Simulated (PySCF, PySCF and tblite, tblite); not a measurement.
# C7H13BO2: conformers and averaged spectra, part 2 of 4

PySCF and tblite. Atoms count from 0.

## Step 3: GFN2-xTB relaxation, conformer 3

What the job is given:

```
{"job": {"xc": "GFN2-xTB", "basis": "xTB", "kind": "relax"}, "charge": 0, "multiplicity": 1}
O      3.080800     0.674900     1.108500
B      2.411000     0.330000    -0.156100
O      2.827800     0.990200    -1.379300
C      1.260800    -0.782000    -0.152600
C      0.509200    -0.957700    -1.461200
C     -0.196700    -0.329400    -0.270200
C     -1.284000    -1.146300     0.390900
C     -2.288600    -0.098200     0.859600
C     -2.046900     1.144400     0.006900
C     -0.577000     1.141300    -0.355100
H      3.839600     0.056600     1.170100
H      3.540400     0.424300    -1.746800
H      1.431300    -1.753300     0.387100
H      0.779200    -0.251800    -2.288100
H      0.227100    -1.999400    -1.687900
H     -1.766400    -1.833000    -0.326700
H     -0.897100    -1.727700     1.262700
H     -3.339100    -0.475000     0.740700
H     -2.113600     0.144100     1.931400
H     -2.323800     2.072400     0.565500
H     -2.665200     1.090800    -0.918200
H     -0.413200     1.574700    -1.370600
H     -0.000400     1.737100     0.408200
```

Output:

```text
step      E/eV     max force
  0    -843.66623    2.489
  1    -843.99458    1.546
  2    -844.14828    0.904
  3    -844.19056    0.702
  4    -844.22849    0.362
  5    -844.24630    0.337
  6    -844.28577    0.569
  7    -844.31887    0.572
  8    -844.35885    0.647
  9    -844.40280    0.675
 10    -844.46402    0.923
 11    -844.54596    1.029
 12    -844.62305    1.294
 13    -844.61439    2.588
 14    -844.76399    1.591
 15    -844.80341    0.686
 16    -844.87329    0.689
 17    -844.94554    0.761
 18    -845.00758    0.716
 19    -845.06503    0.456
 20    -845.09597    0.492
 21    -845.13287    0.461
 22    -845.16252    0.458
 23    -845.19207    0.387
 24    -845.20488    0.316
 25    -845.21610    0.217
 26    -845.22141    0.187
 27    -845.22611    0.176
 28    -845.23000    0.174
 29    -845.23463    0.182
 30    -845.23825    0.152
 31    -845.24057    0.113
 32    -845.24189    0.127
 33    -845.24336    0.143
 34    -845.24547    0.145
 35    -845.24805    0.133
 36    -845.25071    0.097
 37    -845.25317    0.110
 38    -845.25561    0.139
 39    -845.25857    0.171
 40    -845.26198    0.153
 41    -845.26535    0.161
 42    -845.26828    0.151
 43    -845.27113    0.142
 44    -845.27436    0.157
 45    -845.27831    0.132
 46    -845.28063    0.089
 47    -845.28236    0.100
 48    -845.28398    0.097
 49    -845.28565    0.099
 50    -845.28709    0.083
 51    -845.28822    0.077
 52    -845.28920    0.069
 53    -845.29005    0.066
 54    -845.29072    0.070
 55    -845.29129    0.048
 56    -845.29188    0.059
 57    -845.29250    0.063
 58    -845.29312    0.057
 59    -845.29375    0.055
 60    -845.29448    0.063
 61    -845.29535    0.093
 62    -845.29616    0.078
 63    -845.29682    0.058
 64    -845.29740    0.055
 65    -845.29811    0.065
 66    -845.29882    0.084
 67    -845.29955    0.068
 68    -845.30009    0.050
 69    -845.30054    0.053
 70    -845.30098    0.062
 71    -845.30148    0.072
 72    -845.30203    0.058
 73    -845.30258    0.043
 74    -845.30308    0.044
 75    -845.30345    0.068
 76    -845.30374    0.047
 77    -845.30405    0.041
 78    -845.30443    0.043
 79    -845.30487    0.072
 80    -845.30531    0.056
 81    -845.30574    0.055
 82    -845.30613    0.045
 83    -845.30654    0.046
 84    -845.30691    0.054
 85    -845.30721    0.036
 86    -845.30721    0.036
 87    -845.30733    0.030
 88    -845.30759    0.024
 89    -845.30766    0.024
 90    -845.30785    0.025
 91    -845.30797    0.027
 92    -845.30812    0.025
 93    -845.30826    0.029
 94    -845.30844    0.026
 95    -845.30864    0.030
 96    -845.30885    0.032
 97    -845.30907    0.030
 98    -845.30930    0.033
 99    -845.30952    0.028
100    -845.30970    0.027
101    -845.30986    0.031
102    -845.31002    0.030
103    -845.31021    0.027
104    -845.31040    0.027
105    -845.31056    0.026
106    -845.31069    0.027
107    -845.31082    0.026
108    -845.31097    0.032
109    -845.31114    0.030
110    -845.31130    0.027
111    -845.31143    0.025
112    -845.31154    0.023
113    -845.31165    0.023
114    -845.31175    0.019
115    -845.31183    0.019
116    -845.31190    0.017
117    -845.31197    0.021
118    -845.31206    0.018
119    -845.31214    0.019
120    -845.31221    0.018
121    -845.31228    0.018
122    -845.31235    0.019
123    -845.31246    0.026
124    -845.31260    0.030
125    -845.31275    0.024
126    -845.31287    0.021
127    -845.31297    0.022
128    -845.31307    0.023
129    -845.31317    0.025
130    -845.31329    0.025
131    -845.31340    0.022
132    -845.31351    0.021
133    -845.31361    0.021
134    -845.31369    0.018
135    -845.31376    0.020
136    -845.31381    0.018
137    -845.31384    0.013
138    -845.31387    0.009
139    -845.31388    0.010
140    -845.31390    0.015
141    -845.31393    0.013
142    -845.31394    0.009
143    -845.31396    0.006
144    -845.31397    0.008
145    -845.31398    0.010
146    -845.31400    0.010
147    -845.31402    0.010
148    -845.31405    0.009
149    -845.31407    0.013
150    -845.31409    0.013
151    -845.31410    0.009
152    -845.31411    0.007
153    -845.31412    0.008
154    -845.31413    0.010
155    -845.31415    0.011
156    -845.31418    0.009
157    -845.31419    0.008
158    -845.31420    0.006
159    -845.31421    0.008
160    -845.31423    0.009
161    -845.31424    0.007
162    -845.31425    0.004
163    -845.31426    0.004
```

Hardware: 1 thread of AMD EPYC, shared host.

The energy fell by 1.648 eV, and the atoms moved 0.45 Å (root mean square).

**GFN2-xTB relaxation, conformer 4**

What the job is given:

```
{"job": {"xc": "GFN2-xTB", "basis": "xTB", "kind": "relax"}, "charge": 0, "multiplicity": 1}
O      2.521700     2.267600     0.171600
B      2.244000     0.955600    -0.404300
O      2.805400     0.603400    -1.702400
C      1.360400    -0.089500     0.426200
C      0.981500    -1.375900    -0.313600
C     -0.092900    -0.336800     0.003900
C     -1.107300    -0.701400     1.064500
C     -2.439200    -0.457500     0.384300
C     -2.183500     0.556000    -0.729700
C     -0.743200     0.377700    -1.167900
H      3.347800     2.156300     0.687100
H      3.677700     0.204800    -1.509000
H      1.592200    -0.281400     1.514300
H      1.283100    -1.426500    -1.393400
H      0.982100    -2.275300     0.318200
H     -1.026900    -1.758100     1.421500
H     -1.001800    -0.016400     1.940900
H     -2.806100    -1.418300    -0.072800
H     -3.208900    -0.089500     1.104800
H     -2.321000     1.586500    -0.315900
H     -2.894000     0.419500    -1.575800
H     -0.702700    -0.249900    -2.085400
H     -0.272900     1.375800    -1.365700
```

Output:

```text
step      E/eV     max force
  0    -843.64151    2.344
  1    -843.97824    1.560
  2    -844.13563    0.876
  3    -844.18338    0.715
  4    -844.22071    0.372
  5    -844.24102    0.331
  6    -844.27722    0.578
  7    -844.31044    0.588
  8    -844.34933    0.617
  9    -844.39289    0.649
 10    -844.45177    0.886
 11    -844.53134    0.962
 12    -844.62591    1.160
 13    -844.70602    1.897
 14    -844.39856    4.112
 15    -844.82298    0.718
 16    -844.86478    0.665
 17    -844.99152    0.922
 18    -845.03060    0.624
 19    -845.08270    0.435
 20    -845.12001    0.467
 21    -845.15220    0.541
 22    -845.17482    0.557
 23    -845.19425    0.397
 24    -845.20890    0.227
 25    -845.21535    0.195
 26    -845.22156    0.196
 27    -845.22695    0.163
 28    -845.23129    0.160
 29    -845.23512    0.144
 30    -845.23800    0.101
 31    -845.23977    0.116
 32    -845.24111    0.137
 33    -845.24290    0.155
 34    -845.24524    0.140
 35    -845.24779    0.095
 36    -845.25028    0.093
 37    -845.25273    0.141
 38    -845.25543    0.192
 39    -845.25861    0.212
 40    -845.26201    0.195
 41    -845.26534    0.135
 42    -845.26843    0.120
 43    -845.27111    0.180
 44    -845.27349    0.086
 45    -845.27548    0.130
 46    -845.27700    0.089
 47    -845.27828    0.100
 48    -845.27965    0.124
 49    -845.28130    0.112
 50    -845.28285    0.077
 51    -845.28393    0.064
 52    -845.28463    0.053
 53    -845.28523    0.054
 54    -845.28590    0.052
 55    -845.28670    0.064
 56    -845.28745    0.058
 57    -845.28805    0.053
 58    -845.28861    0.058
 59    -845.28932    0.064
 60    -845.29032    0.073
 61    -845.29155    0.085
 62    -845.29280    0.075
 63    -845.29395    0.102
 64    -845.29493    0.093
 65    -845.29585    0.089
 66    -845.29666    0.079
 67    -845.29729    0.054
 68    -845.29768    0.061
 69    -845.29820    0.056
 70    -845.29866    0.069
 71    -845.29911    0.057
 72    -845.29952    0.054
 73    -845.29996    0.047
 74    -845.30040    0.048
 75    -845.30080    0.054
 76    -845.30118    0.044
 77    -845.30154    0.044
 78    -845.30187    0.052
 79    -845.30217    0.060
 80    -845.30242    0.039
 81    -845.30242    0.039
 82    -845.30253    0.029
 83    -845.30280    0.028
 84    -845.30291    0.032
 85    -845.30324    0.039
 86    -845.30342    0.029
 87    -845.30358    0.030
 88    -845.30371    0.027
 89    -845.30390    0.039
 90    -845.30414    0.041
 91    -845.30440    0.037
 92    -845.30466    0.035
 93    -845.30494    0.037
 94    -845.30526    0.046
 95    -845.30563    0.052
 96    -845.30609    0.057
 97    -845.30664    0.073
 98    -845.30721    0.062
 99    -845.30767    0.037
100    -845.30799    0.033
101    -845.30823    0.043
102    -845.30844    0.039
103    -845.30862    0.025
104    -845.30877    0.026
105    -845.30891    0.031
106    -845.30907    0.035
107    -845.30922    0.029
108    -845.30935    0.021
109    -845.30945    0.026
110    -845.30958    0.027
111    -845.30976    0.038
112    -845.31001    0.045
113    -845.31026    0.037
114    -845.31048    0.028
115    -845.31069    0.032
116    -845.31092    0.041
117    -845.31115    0.038
118    -845.31136    0.024
119    -845.31155    0.026
120    -845.31173    0.029
121    -845.31190    0.041
122    -845.31206    0.034
123    -845.31221    0.022
124    -845.31236    0.022
125    -845.31253    0.027
126    -845.31273    0.047
127    -845.31293    0.030
128    -845.31312    0.031
129    -845.31329    0.029
130    -845.31339    0.025
131    -845.31349    0.019
132    -845.31361    0.021
133    -845.31371    0.023
134    -845.31379    0.020
135    -845.31387    0.019
136    -845.31395    0.019
137    -845.31403    0.018
138    -845.31410    0.019
139    -845.31417    0.016
140    -845.31423    0.016
141    -845.31429    0.016
142    -845.31433    0.012
143    -845.31436    0.013
144    -845.31439    0.013
145    -845.31443    0.015
146    -845.31447    0.012
147    -845.31451    0.012
148    -845.31454    0.014
149    -845.31458    0.015
150    -845.31462    0.014
151    -845.31466    0.010
152    -845.31468    0.011
153    -845.31470    0.011
154    -845.31473    0.013
155    -845.31476    0.013
156    -845.31480    0.014
157    -845.31482    0.013
158    -845.31484    0.009
159    -845.31486    0.008
160    -845.31488    0.009
161    -845.31490    0.008
162    -845.31491    0.006
163    -845.31491    0.005
164    -845.31492    0.005
165    -845.31493    0.005
166    -845.31493    0.004
167    -845.31494    0.005
168    -845.31494    0.006
169    -845.31495    0.006
170    -845.31496    0.007
171    -845.31497    0.011
172    -845.31499    0.012
173    -845.31501    0.011
174    -845.31504    0.009
175    -845.31507    0.009
176    -845.31509    0.011
177    -845.31512    0.012
178    -845.31516    0.014
179    -845.31521    0.019
180    -845.31529    0.017
181    -845.31536    0.020
182    -845.31543    0.018
183    -845.31550    0.019
184    -845.31557    0.020
185    -845.31563    0.014
186    -845.31567    0.014
187    -845.31571    0.015
188    -845.31575    0.016
189    -845.31580    0.014
190    -845.31584    0.016
191    -845.31588    0.017
192    -845.31591    0.012
193    -845.31594    0.013
194    -845.31596    0.012
195    -845.31598    0.010
196    -845.31600    0.009
197    -845.31601    0.009
198    -845.31602    0.007
199    -845.31603    0.005
200    -845.31603    0.005
201    -845.31604    0.005
202    -845.31604    0.004
203    -845.31604    0.003
```

Hardware: 1 thread of AMD EPYC, shared host.

Gain 1.675 eV; displacement 0.48 Å root mean square.

## Step 4: Shieldings, conformer 1: wB97X-D/6-31G*

What the job is given:

```
{"job": {"xc": "wB97X-D", "basis": "6-31G*", "kind": "nmr", "pop": true}, "charge": 0, "multiplicity": 1}
O      3.130423    -1.449954    -0.918899
B      2.365968    -0.651089    -0.114543
O      2.594860    -0.717271     1.216039
C      1.272398     0.318987    -0.693854
C      0.893784     1.601598     0.020363
C     -0.105622     0.505152    -0.084613
C     -1.310127     0.620044    -1.013813
C     -2.497671     0.151821    -0.171401
C     -1.880245    -0.894902     0.752708
C     -0.551706    -0.256638     1.155355
H      2.958153    -1.395195    -1.856620
H      3.293776    -1.328885     1.450762
H      1.270852     0.405016    -1.779354
H      1.353793     1.772152     0.981771
H      0.763164     2.493439    -0.575250
H     -1.443826     1.635687    -1.387184
H     -1.184332    -0.041164    -1.874715
H     -2.884361     0.981590     0.422423
H     -3.310031    -0.245626    -0.779096
H     -1.699562    -1.816869     0.197447
H     -2.511919    -1.125174     1.609689
H     -0.712745     0.447292     1.975153
H      0.190223    -0.983027     1.477711
```

Output:

```text
coarse grid: 18920 points
cycle   1  E = -449.7368241486  dE =  2.039e+00  |g| = 8.668e-01  |ddm| = 4.276e+00
cycle   2  E = -449.7558968835  dE = -1.907e-02  |g| = 8.693e-01  |ddm| = 1.173e+00
cycle   3  E = -449.8891993315  dE = -1.333e-01  |g| = 5.807e-02  |ddm| = 5.833e-01
cycle   4  E = -449.8899250211  dE = -7.257e-04  |g| = 2.721e-02  |ddm| = 7.989e-02
cycle   5  E = -449.8901148292  dE = -1.898e-04  |g| = 4.467e-03  |ddm| = 3.124e-02
cycle   6  E = -449.8901206025  dE = -5.773e-06  |g| = 1.198e-03  |ddm| = 6.862e-03
final grid: 181920 points
cycle   7  E = -449.8016674752  dE = -1.762e-04  |g| = 7.571e-03  |ddm| = 4.731e-02
cycle   8  E = -449.8016750525  dE = -7.577e-06  |g| = 6.220e-03  |ddm| = 1.453e-02
cycle   9  E = -449.8016841154  dE = -9.063e-06  |g| = 6.414e-04  |ddm| = 5.987e-03
cycle  10  E = -449.8016842127  dE = -9.722e-08  |g| = 4.198e-04  |ddm| = 1.147e-03
cycle  11  E = -449.8016842535  dE = -4.088e-08  |g| = 5.851e-05  |ddm| = 3.938e-04
cycle  12  E = -449.8016842544  dE = -8.694e-10  |g| = 2.685e-05  |ddm| = 8.782e-05
converged SCF energy = -449.8016842544

GIAO shielding tensors (ppm)
atom      isotropic    diamagn.    paramagn.     s11        s22        s33       span
  0 O      223.253     390.049    -166.796    118.824    271.505    279.431    160.607
  1 B       88.204     198.301    -110.098     66.518     91.302    106.790     40.272
  2 O      243.288     386.193    -142.905    161.722    267.959    300.184    138.462
  3 C      179.811     254.982     -75.170    144.814    179.320    215.300     70.486
  4 C      174.074     256.976     -82.902    148.897    174.793    198.530     49.633
  5 C      168.917     241.015     -72.099    140.916    156.590    209.243     68.327
  6 C      158.251     247.302     -89.050    129.268    161.231    184.256     54.988
  7 C      167.940     246.221     -78.281    146.364    175.718    181.738     35.374
  8 C      167.803     246.904     -79.101    146.408    176.373    180.626     34.218
  9 C      163.225     246.894     -83.669    139.915    167.222    182.540     42.625
 10 H       28.613      30.215      -1.602     22.983     26.319     36.537     13.554
 11 H       29.038      26.320       2.718     23.176     24.383     39.555     16.379
 12 H       32.952      33.983      -1.031     25.956     31.720     41.179     15.224
 13 H       31.589      32.729      -1.140     26.180     29.417     39.170     12.990
 14 H       31.536      32.276      -0.740     26.268     28.348     39.992     13.724
 15 H       30.861      31.348      -0.487     25.662     30.181     36.739     11.077
 16 H       30.638      32.219      -1.582     24.519     30.760     36.634     12.114
 17 H       30.702      30.490       0.212     26.276     28.437     37.394     11.118
 18 H       30.746      29.760       0.987     26.231     27.822     38.187     11.955
 19 H       30.792      31.456      -0.664     26.408     29.023     36.946     10.538
 20 H       30.759      30.270       0.489     26.092     27.982     38.203     12.112
 21 H       30.666      32.067      -1.401     25.097     29.894     37.007     11.910
 22 H       30.296      32.491      -2.195     23.562     31.208     36.117     12.555
```

Wall time 71 s (1 thread of AMD EPYC, shared host).

In short: HOMO -8.98 eV, LUMO 3.58 eV; dipole 1.29 D.

[end of part 2 of 4]
